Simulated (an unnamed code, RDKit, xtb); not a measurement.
# Si3NH9O: ranking a sample of isomers, part 3 of 3

A sample of isomers of Si3NH9O is drawn. Aim: find which of them has the lowest free energy at 298.15 K, then its properties. The sample is small against all isomers, and the most stable one of this formula need not be in it.

xtb, the unnamed code and PySCF; isolated molecules. Earlier steps stand in the parts before.

## 9. Energies at the top level

Each finalist gets a single point at CCSD(T)/def2-SVP + MP2/def2-TZVPP - MP2/def2-SVP.

c574b, CCSD(T)/def2-SVP:

File input.yaml:

```yaml
crystal:
  periodic: [false, false, false]
  atoms:
    - {symbol: N, position_ang: [0.029760, -0.398427, 1.371136]}
    - {symbol: O, position_ang: [1.259345, 0.056673, -1.003488]}
    - {symbol: Si, position_ang: [-0.164010, 0.358351, -0.184835]}
    - {symbol: Si, position_ang: [0.930406, -1.915850, 1.405310]}
    - {symbol: Si, position_ang: [-0.566173, 0.274384, 2.879545]}
    - {symbol: H, position_ang: [1.185100, -0.274220, -1.905490]}
    - {symbol: H, position_ang: [-1.288288, -0.223564, -0.984863]}
    - {symbol: H, position_ang: [-0.401352, 1.813570, 0.020786]}
    - {symbol: H, position_ang: [0.604497, -2.727349, 0.194998]}
    - {symbol: H, position_ang: [0.498400, -2.664000, 2.625621]}
    - {symbol: H, position_ang: [2.406229, -1.713600, 1.477326]}
    - {symbol: H, position_ang: [0.518169, 0.280822, 3.908658]}
    - {symbol: H, position_ang: [-1.024791, 1.671917, 2.630035]}
    - {symbol: H, position_ang: [-1.709597, -0.517677, 3.427092]}
basis:
  gaussian:
    orbitals: def2-SVP
correlation:
  method: ccsd_t
  frozen_orbitals: {H: 0, O: 1, Si: 5, "N": 1}
```

Run with:

```sh
$ dft run input.yaml --threads 2 --pin off --max-ram 5220MiB --events-out events.jsonl --progress --plain --runs-dir runs
```

What it wrote (excerpt; [...] marks lines left out):

```text
Warning: RAYON_NUM_THREADS=2 ignored (pool sized by the plan → 2); use --threads N
Functional definition: HF
  name "HF"
[...]
1227 factors; integrals over basis functions are off by at most 1.2e-3 eV
[...]
mean field -27240.93229429 eV, -1001.0857972480 hartree, gradient 1.7e-6 eV, S^2 0.000000; 0 other end points of the search recorded, 0 dependent functions left out
17 core orbitals not correlated: weight in the atoms' cores, before any rotation towards them, 1.000 or more for the frozen orbitals, at most 0.000 for the correlated occupied ones
reference -27240.93229429 eV, -1001.0857972480 hartree; 16, 16 occupied and 94, 94 virtual orbitals, 1227 factors
second order -17.87790337 eV of doubles, -0.00000000 eV of singles
cycle   1  -18.99743519 eV  change    -1.1e0 eV  update   1.1e-1
[...]
cycle   9  -19.72405588 eV  change   -1.5e-5 eV  update   1.7e-5
perturbative correction -0.48629749 eV, -0.0178711031 hartree
Total energy: -27261.14264765 eV, -1001.8285140351 hartree
```

It took 5.7 s on 2 threads of Intel Xeon 6975P-C (Granite Rapids), shared host; peak memory 0.74 GiB.

## 10. c574b at MP2/def2-TZVPP

Changes to input.yaml since step 9:

```diff
@@ -3,3 +3,3 @@
   atoms:
-    - {symbol: N, position_ang: [0.029760, -0.398427, 1.371136]}
+    - {symbol: "N", position_ang: [0.029760, -0.398427, 1.371136]}
     - {symbol: O, position_ang: [1.259345, 0.056673, -1.003488]}
@@ -19,5 +19,5 @@
   gaussian:
-    orbitals: def2-SVP
+    orbitals: def2-TZVPP
 correlation:
-  method: ccsd_t
+  method: mp2
   frozen_orbitals: {H: 0, O: 1, Si: 5, "N": 1}
```

Run with:

```sh
$ dft run input.yaml --threads 2 --pin off --max-ram 5220MiB --events-out events.jsonl --progress --plain --runs-dir runs
```

What it wrote (excerpt; [...] marks lines left out):

```text
Warning: RAYON_NUM_THREADS=2 ignored (pool sized by the plan → 2); use --threads N
[... 2 set-up lines as earlier in the session ...]
[...]
1802 factors; integrals over basis functions are off by at most 1.2e-3 eV
[...]
mean field -27254.08783002 eV, -1001.5692542691 hartree, gradient 2.7e-6 eV, S^2 0.000000; 0 other end points of the search recorded, 0 dependent functions left out
17 core orbitals not correlated: weight in the atoms' cores, before any rotation towards them, 1.000 or more for the frozen orbitals, at most 0.000 for the correlated occupied ones
reference -27254.08783002 eV, -1001.5692542691 hartree; 16, 16 occupied and 281, 281 virtual orbitals, 1802 factors
second order -22.61695920 eV of doubles, -0.00000000 eV of singles
Total energy: -27276.70478922 eV, -1002.4004121893 hartree
```

Run time: 6.3 s. Hardware: 2 threads of Intel Xeon 6975P-C (Granite Rapids), shared host; peak memory 0.96 GiB.

## 11. c893d at CCSD(T)/def2-SVP

File input.yaml:

```yaml
crystal:
  periodic: [false, false, false]
  atoms:
    - {symbol: "N", position_ang: [1.934019, 0.054211, 1.434172]}
    - {symbol: O, position_ang: [1.494090, 0.963182, -1.167402]}
    - {symbol: Si, position_ang: [2.599898, 0.919082, 0.083036]}
    - {symbol: Si, position_ang: [0.389158, 0.324239, 2.218270]}
    - {symbol: Si, position_ang: [-1.120306, 1.368723, 0.749476]}
    - {symbol: H, position_ang: [1.156989, 0.108717, -1.465059]}
    - {symbol: H, position_ang: [2.858851, 2.360466, 0.340842]}
    - {symbol: H, position_ang: [3.869816, 0.213870, -0.268591]}
    - {symbol: H, position_ang: [2.554980, -0.617307, 1.883212]}
    - {symbol: H, position_ang: [0.500001, 1.161416, 3.459501]}
    - {symbol: H, position_ang: [-0.181340, -0.993662, 2.645175]}
    - {symbol: H, position_ang: [-1.421723, 0.498279, -0.427185]}
    - {symbol: H, position_ang: [-2.393692, 1.567431, 1.513788]}
    - {symbol: H, position_ang: [-0.636440, 2.702522, 0.288411]}
basis:
  gaussian: {orbitals: def2-SVP}
magnetization: {spin_polarized: false}
correlation: {method: ccsd_t, frozen_orbitals: {H: 0, O: 1, Si: 5, "N": 1}}
```

Run with:

```sh
$ dft run input.yaml --threads 2 --pin off --max-ram 5220MiB --events-out events.jsonl --progress --plain --runs-dir runs
```

What it wrote (excerpt; [...] marks lines left out):

```text
Warning: RAYON_NUM_THREADS=2 ignored (pool sized by the plan → 2); use --threads N
[... 2 set-up lines as earlier in the session ...]
[...]
1236 factors; integrals over basis functions are off by at most 1.1e-3 eV
[...]
mean field -27240.27907613 eV, -1001.0617919233 hartree, gradient 1.3e-6 eV, S^2 0.000000; 0 other end points of the search recorded, 0 dependent functions left out
17 core orbitals not correlated: weight in the atoms' cores, before any rotation towards them, 1.000 or more for the frozen orbitals, at most 0.000 for the correlated occupied ones
reference -27240.27907613 eV, -1001.0617919233 hartree; 16, 16 occupied and 94, 94 virtual orbitals, 1236 factors
second order -17.90394157 eV of doubles, -0.00000000 eV of singles
cycle   1  -19.09534257 eV  change    -1.2e0 eV  update   1.1e-1
[...]
cycle   9  -19.80692339 eV  change   -1.6e-5 eV  update   1.7e-5
perturbative correction -0.49268808 eV, -0.0181059529 hartree
Total energy: -27260.57868759 eV, -1001.8077888852 hartree
```

Run time: 5.7 s. Hardware: 2 threads of Intel Xeon 6975P-C (Granite Rapids), shared host; peak memory 0.75 GiB.

## 12. Free energies and the winner

Energies in kcal/mol from c574b; G adds the thermal terms to the CCSD(T)/def2-SVP + MP2/def2-TZVPP - MP2/def2-SVP energy. The columns left of the relaxed level are at the tight-binding geometries.

```
label                   SMILES     spin  GFN2-xTB  HF/STO-3G  r2SCAN-D4/def2-SVP  r2SCAN-D4/def2-SVP, relaxed  HF/def2-SVP  MP2/def2-SVP  CCSD(T)/def2-SVP + MP2/def2-TZVPP - MP2/def2-SVP     G  share at equilibrium     T1
c574b   O[SiH2]N([SiH3])[SiH3]  singlet       0.0        0.0                 0.0                          0.0          0.0           0.0                                               0.0   0.0               100.0 %  0.012
c893d     O[SiH2]N[SiH2][SiH3]  singlet      23.3        8.7                11.0                          9.6         15.1          14.5                                              13.9  15.3               < 0.1 %  0.012
c547d  O[Si@@H]([SiH3])N[SiH3]  singlet      23.7        8.8                13.6                         12.2         16.6          16.8                                              15.3  15.4               < 0.1 %  0.012
```

Lowest found: c574b, `O[SiH2]N([SiH3])[SiH3]`, a singlet. Bond lengths: N1–Si3 1.741 Å, O2–Si3 1.669 Å, N1–Si4 1.765 Å, N1–Si5 1.756 Å, O2–H6 0.964 Å, Si3–H7 1.498 Å, Si3–H8 1.489 Å, Si4–H9 1.493 Å, Si4–H10 1.495 Å, Si4–H11 1.491 Å, Si5–H12 1.495 Å, Si5–H13 1.492 Å, Si5–H14 1.495 Å. Some angles: N1–Si3–O2 105.4°, Si3–N1–Si4 116.6°, Si3–N1–Si5 124.3°, Si4–N1–Si5 119.1°, N1–Si3–H7 113.1°, N1–Si3–H8 108.6°, O2–Si3–H7 107.9°, O2–Si3–H8 112.4°, Si3–O2–H6 117.1°, N1–Si4–H9 109.9°.

```xyz
14

N     0.0298   -0.3984    1.3711
O     1.2593    0.0567   -1.0035
Si   -0.1640    0.3584   -0.1848
Si    0.9304   -1.9159    1.4053
Si   -0.5662    0.2744    2.8795
H     1.1851   -0.2742   -1.9055
H    -1.2883   -0.2236   -0.9849
H    -0.4014    1.8136    0.0208
H     0.6045   -2.7273    0.1950
H     0.4984   -2.6640    2.6256
H     2.4062   -1.7136    1.4773
H     0.5182    0.2808    3.9087
H    -1.0248    1.6719    2.6300
H    -1.7096   -0.5177    3.4271
```

## 13. Summary of results

What follows sums up all 3 parts.

| quantity | value |
| --- | --- |
| lowest structure found | O[SiH2]N([SiH3])[SiH3], singlet |
| next finalist | O[SiH2]N[SiH2][SiH3], singlet, 15.3 kcal/mol higher in G |
| share at equilibrium, among the finalists | 100.0 % |
| funnel | 14 starts, 13 minima at GFN2-xTB, 8 screening runs, 3 relaxed, 3 ranked |

What this shows: The lowest structure found is `O[SiH2]N([SiH3])[SiH3]`. The margin of 15.3 kcal/mol over the next finalist is beyond the usual error of the last level; it says nothing of structures that weren't ranked. GFN2-xTB, HF/STO-3G, r2SCAN-D4/def2-SVP, r2SCAN-D4/def2-SVP, relaxed, HF/def2-SVP and MP2/def2-SVP already put its bonding pattern lowest among the structures in one piece. 4 minima inside the window were never screened. Lowest found is not proven lowest: the search is finite, and each finalist counts with one conformer. Only 4 drawn patterns were tried, so whole families of isomers are missing, and the result ranks this sample alone.
